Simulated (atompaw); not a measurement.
# Pseudopotential generation for copper: PAW (atompaw), LDA (PW92)

Do these settings give a usable potential? It is generated, then checked for scattering, ghosts and hardness.

Method: atompaw 4.2.0.5, LDA (PW92), scalar-relativistic.

**1. Settings**

Typed settings, in words:

| Item | Value |
| --- | --- |
| element | copper (Cu, Z = 29) |
| type | PAW |
| frozen core | [Ne] |
| valence charge | 19 |
| reference configuration | 3s2 3p6 3d10 4s1 4p0 |
| partial waves | 3s (bound): rc 1.20 bohr; 4s (bound): rc 1.35 bohr; 3p (bound): rc 1.20 bohr; 4p (bound, empty): rc 1.35 bohr; 3d (bound): rc 1.25 bohr; 3d channel at 0.9 Ry: rc 1.35 bohr |
| local potential | bessel scheme, radius 1.35 bohr |
| core correction | smooth core density matched at 0.70 bohr |
| augmentation charge | gaussian compensation charge, radius 1.00 bohr; PAW radius 1.35 bohr; waves and projectors: custom polynom vanderbiltortho |

An earlier all-electron run gives the scale for the radii.

All-electron outer shells of the reference configuration (LDA (PW92), scalar-relativistic, ld1.x):

```json
{"shell": "2s", "level (eV)": "-1060.39", "outermost node (bohr)": "0.07", "outermost maximum (bohr)": "0.20"}
{"shell": "2p", "level (eV)": "-916.43", "outermost node (bohr)": "–", "outermost maximum (bohr)": "0.16"}
{"shell": "3s", "level (eV)": "-114.15", "outermost node (bohr)": "0.29", "outermost maximum (bohr)": "0.61"}
{"shell": "3p", "level (eV)": "-72.03", "outermost node (bohr)": "0.26", "outermost maximum (bohr)": "0.62"}
{"shell": "3d", "level (eV)": "-5.32", "outermost node (bohr)": "–", "outermost maximum (bohr)": "0.60"}
{"shell": "4s", "level (eV)": "-4.86", "outermost node (bohr)": "0.89", "outermost maximum (bohr)": "2.24"}
{"shell": "4p", "level (eV)": "-0.78", "outermost node (bohr)": "0.98", "outermost maximum (bohr)": "3.52"}
```

**2. Generation**

Cu.input reads:

```
Cu 29
LDA-PW scalarrelativistic loggrid 1500 logderivrange -10 5 376
4 4 3 0 0 0
4 0 1
4 1 0
0 0 0
c
c
v
v
c
v
v
v
2
1.35 1.00 1.35 0.70
n
n
y
0.9
n
custom polynom vanderbiltortho gaussian
bessel
1.20
1.35
1.20
1.35
1.25
1.35
PWSCFOUT
UPFDX 0.0125d0 UPFXMIN -7.d0 UPFZMESH 29.d0
END
```

Command:

```sh
atompaw < Cu.input > Cu.log
```

Output in the file Cu (summary file):

```text
 Completed calculations for Cu (AE)

 Exchange-correlation type: LDA, Perdew-Wang correlation

 Radial integration grid is logarithmic 
 r0 =   2.8831811E-04 h =   8.3612251E-03   n =      1500 rmax =   8.0000000E+01

 Scalar relativistic calculation

 AEatom converged in  37 iterations
   nz     =  29.00
   delta  =       5.538556858399E-17

 All Electron Orbital energies:         
  n  l      occupancy      energy
  1  0      2.0000000E+00 -6.4923992E+02
  2  0      2.0000000E+00 -7.7937446E+01
  3  0      2.0000000E+00 -8.3899106E+00
  4  0      1.0000000E+00 -3.5708831E-01
  2  1      6.0000000E+00 -6.7356052E+01
  3  1      6.0000000E+00 -5.2942764E+00
  4  1      0.0000000E+00 -5.7479403E-02
  3  2      1.0000000E+01 -3.9134668E-01

 Total energy
   Total                    :    -3304.52699364493401

 ---
 Completed calculations for Cu (SC)

 Exchange-correlation type: LDA, Perdew-Wang correlation

 Radial integration grid is logarithmic 
 r0 =   2.8831811E-04 h =   8.3612251E-03   n =      1500 rmax =   8.0000000E+01

 Scalar relativistic calculation

 SCatom converged in   3 iterations
   nz     =  29.00
   delta  =       5.403582546101E-17

 Valence Electron Orbital energies:         
  n  l      occupancy      energy
   3  0      2.0000000E+00 -8.3899106E+00
   4  0      1.0000000E+00 -3.5708831E-01
   3  1      6.0000000E+00 -5.2942764E+00
   4  1      0.0000000E+00 -5.7479402E-02
   3  2      1.0000000E+01 -3.9134668E-01

 Total energy
   Total                    :    -3304.52699365398803
   Valence                  :     -481.38447543446739

 PAW parameters: 
       lmax =            2
         rc =    1.3519380571328428     
        irc =         1012
   rc_shape =    1.0004602600668957     
    rc_vloc =    1.3519380571328428     
    rc_core =   0.70410164232183037     
   Vloc: truncated form - Vps(r)=A.sin(qr)/r for r<rc
   Projector type: polynomial pseudization + Vanderbilt ortho.
   Gaussian compensation charge shape with gausstol =   1.0000E-04

 Number of basis functions     6
 No.   n  nodes  l      Energy         Cp coeff         Occ
  1    3    2    0   -0.8389911E+01  0.7595138E+00  0.2000000E+01
  2    4    3    0   -0.3570883E+00  0.5221297E+02  0.1000000E+01
  3    3    1    1   -0.5294276E+01  0.6756685E+00  0.6000000E+01
  4    4    2    1   -0.5747940E-01  0.1644289E+03  0.0000000E+00
  5    3    0    2   -0.3913467E+00  0.1355572E+02  0.1000000E+02
  6  999    1    2    0.9000000E+00  0.9484360E-01  0.0000000E+00

 Eigenvalues of overlap operator (in the basis of projectors):
    1        1.99095933E-02
    2        7.52333754E-01
    3        1.38312364E+00
    4        1.20647849E+02
    5        3.14252741E+03
    6        5.15671402E+03

 Orbital leakage outside PAW augmentation regions
   orb  is_core?  %out_of_sphere
   1 0    T           0.00
   2 0    T           0.00
   3 0    F           2.50
   4 0    F          95.00
   2 1    T           0.00
   3 1    F           4.64
   4 1    F          98.90
   3 2    F          23.35

 Summary of PAW energies
   Total valence energy     :   -481.38448992619453
   Smooth energy            :    364.76718924829277
   One center               :   -846.15167917448730
   Smooth kinetic           :     99.82647982717151
   Vloc energy              :     90.92056924185023
   Smooth exch-corr         :    -22.10933564109339
   One-center xc            :   -107.69405330515198
```

Wall time 12 s (1 thread of Intel Xeon Platinum 8259CL at 2.50GHz, shared host).

All-electron and pseudo partial waves u(r) = r·R(r), from the program's wave files:

```
r (bohr)    4s AE    4s PS    3s AE   3s PS
   0.052  -0.0456  -0.0380   0.2068  0.1939
   0.104   0.0985  -0.0747  -0.4385  0.3832
   0.156   0.1556  -0.1090  -0.7058  0.5633
   0.208   0.1215  -0.1397  -0.5738  0.7300
   0.260   0.0386  -0.1658  -0.2243  0.8797
   0.312  -0.0562  -0.1865   0.1879  1.0092
   0.363  -0.1390  -0.2008   0.5630  1.1143
   0.415  -0.2024  -0.2087   0.8721  1.1976
   0.467  -0.2413  -0.2096   1.0947  1.2559
   0.519  -0.2568  -0.2033   1.2348  1.2894
   0.571  -0.2522  -0.1899   1.3052  1.2989
   0.623  -0.2315  -0.1697   1.3205  1.2861
   0.675  -0.1987  -0.1432   1.2950  1.2535
   0.727  -0.1571  -0.1110   1.2410  1.2038
   0.779  -0.1098  -0.0739   1.1684  1.1403
   0.831  -0.0590  -0.0329   1.0853  1.0666
   0.883  -0.0066   0.0111   0.9970  0.9864
   0.935   0.0459   0.0571   0.9080  0.9028
   0.987   0.0975   0.1040   0.8210  0.8189
   1.038   0.1466   0.1500   0.7395  0.7389
   1.090   0.1946   0.1961   0.6614  0.6613
   1.142   0.2400   0.2405   0.5892  0.5892
   1.194   0.2827   0.2828   0.5229  0.5229
   1.246   0.3225   0.3225   0.4628  0.4628
   1.298   0.3594   0.3594   0.4084  0.4084
   1.350   0.3934   0.3934   0.3596  0.3596
```

**3. Logarithmic derivatives**

Taken from the files of the generation run. The phase is arctan(r·u′/u) with u = r·R, unwrapped, with energies in Ry. A pole is an energy at which the radial function vanishes at the test radius. The pseudo phase is shifted by a multiple of π to meet the all-electron one at the reference energy. Levels narrower than the energy grid can be missing from the poles. The last column is the largest difference on the grid between −1 and +1 Ry.

```tsv
channel	radius (bohr)	reference (Ry)	poles AE	poles PS	window around the reference with phases within 0.05 rad (Ry)	largest difference near zero (rad)
s	1.35	-0.36	-7.70	-7.70	the whole range	0.000
p	1.35	-0.06	-4.37	-4.37	the whole range	0.000
d	1.35	-0.39	1.07	1.07	the whole range	0.000
```

Phases (rad) along the scan:

| E (Ry) | d AE | d PS | s AE | s PS |
| --- | --- | --- | --- | --- |
| -10.00 | 1.340 | 1.341 | 1.085 | 1.085 |
| -9.52 | 1.334 | 1.335 | 0.891 | 0.891 |
| -9.04 | 1.328 | 1.329 | 0.184 | 0.185 |
| -8.56 | 1.321 | 1.322 | -1.091 | -1.091 |
| -8.08 | 1.313 | 1.314 | -1.461 | -1.461 |
| -7.60 | 1.305 | 1.306 | -1.589 | -1.589 |
| -7.12 | 1.295 | 1.296 | -1.655 | -1.655 |
| -6.64 | 1.285 | 1.286 | -1.698 | -1.698 |
| -6.16 | 1.273 | 1.274 | -1.728 | -1.728 |
| -5.68 | 1.259 | 1.260 | -1.753 | -1.753 |
| -5.20 | 1.243 | 1.244 | -1.774 | -1.774 |
| -4.72 | 1.224 | 1.224 | -1.794 | -1.794 |
| -4.24 | 1.200 | 1.201 | -1.812 | -1.813 |
| -3.76 | 1.170 | 1.171 | -1.831 | -1.831 |
| -3.28 | 1.131 | 1.132 | -1.850 | -1.850 |
| -2.80 | 1.077 | 1.077 | -1.870 | -1.870 |
| -2.32 | 0.995 | 0.995 | -1.891 | -1.891 |
| -1.84 | 0.857 | 0.857 | -1.915 | -1.915 |
| -1.36 | 0.582 | 0.582 | -1.941 | -1.941 |
| -0.88 | -0.026 | -0.026 | -1.971 | -1.971 |
| -0.40 | -0.823 | -0.823 | -2.005 | -2.005 |
| 0.08 | -1.252 | -1.252 | -2.045 | -2.045 |
| 0.56 | -1.452 | -1.452 | -2.093 | -2.093 |
| 1.04 | -1.564 | -1.564 | -2.151 | -2.151 |
| 1.52 | -1.639 | -1.639 | -2.224 | -2.224 |
| 2.00 | -1.695 | -1.694 | -2.317 | -2.317 |
| 2.48 | -1.741 | -1.740 | -2.436 | -2.436 |
| 2.96 | -1.782 | -1.781 | -2.591 | -2.592 |
| 3.44 | -1.822 | -1.820 | -2.791 | -2.792 |
| 3.92 | -1.862 | -1.860 | -3.034 | -3.037 |
| 4.40 | -1.905 | -1.901 | -3.303 | -3.307 |
| 4.88 | -1.953 | -1.946 | -3.563 | -3.567 |

**4. Cutoff and ghost test in a Bessel basis**

A separate test, outside the generator: the pseudo-atom's Hamiltonian at the reference potential is diagonalised in spherical Bessel functions j_l(qr) that vanish at 20 bohr, with q² up to the cutoff.

All-electron valence levels (Ry): 3s -8.3899, 4s -0.3571, 3p -5.2943, 4p -0.0575, 3d -0.3913. The lowest levels of each channel (Ry) by cutoff; the last column sums, over occupied levels, occupation times the distance from the level at 400 Ry. A positive value at high cutoff is not a bound level.

```
cutoff (Ry)     s #1     s #2     p #1     p #2     d #1    f #1  Σ f·Δε (mRy)
          8  -5.8365  -0.2329  -0.4338   0.0237   0.0658  0.1135       38965.3
         15  -7.6261  -0.3256  -1.8812  -0.0160   0.0658  0.1135       26609.8
         30  -8.3699  -0.3568  -5.0057  -0.0562   0.0655  0.1135        6340.2
         45  -8.3884  -0.3569  -5.2839  -0.0573  -0.3336  0.1135         643.4
         60  -8.3892  -0.3571  -5.2911  -0.0574  -0.3878  0.1135          55.6
         90  -8.3898  -0.3571  -5.2936  -0.0574  -0.3899  0.1135          18.2
        100  -8.3898  -0.3571  -5.2941  -0.0574  -0.3907  0.1135           8.2
        140  -8.3899  -0.3571  -5.2942  -0.0574  -0.3912  0.1135           2.3
        160  -8.3899  -0.3571  -5.2942  -0.0574  -0.3913  0.1135           1.0
        200  -8.3899  -0.3571  -5.2943  -0.0574  -0.3913  0.1135           0.4
        400  -8.3899  -0.3571  -5.2943  -0.0574  -0.3913  0.1135           0.0
```

The sum stays within 10 mRy from 100 Ry and within 1 mRy from 160 Ry. The sum leaves out empty levels, which can need more. Ghost test: no level below the all-electron spectrum of its channel (s, p, d, f tested).

**5. Summary of results**

| quantity | value |
| --- | --- |
| cutoffs for 10 and 1 mRy, occupied levels | 100 Ry and 160 Ry |
| bound ghosts | none found |
| largest phase difference near zero energy, channels read | 0.000 rad |
| lowest eigenvalue of the overlap (Bessel basis) | 0.667 (d) |
| share of valence orbitals outside the PAW sphere | 3s 2 %, 4s 95 %, 3p 5 %, 4p 99 %, 3d 23 % |
| UPF file | written |

The potential is hard: the looser tolerance needs 100 Ry. The Bessel-basis test finds no level below the valence levels. Near zero energy the phases of the channels with partial waves agree within 0.001 rad. All of this concerns the isolated atom, not yet a solid.
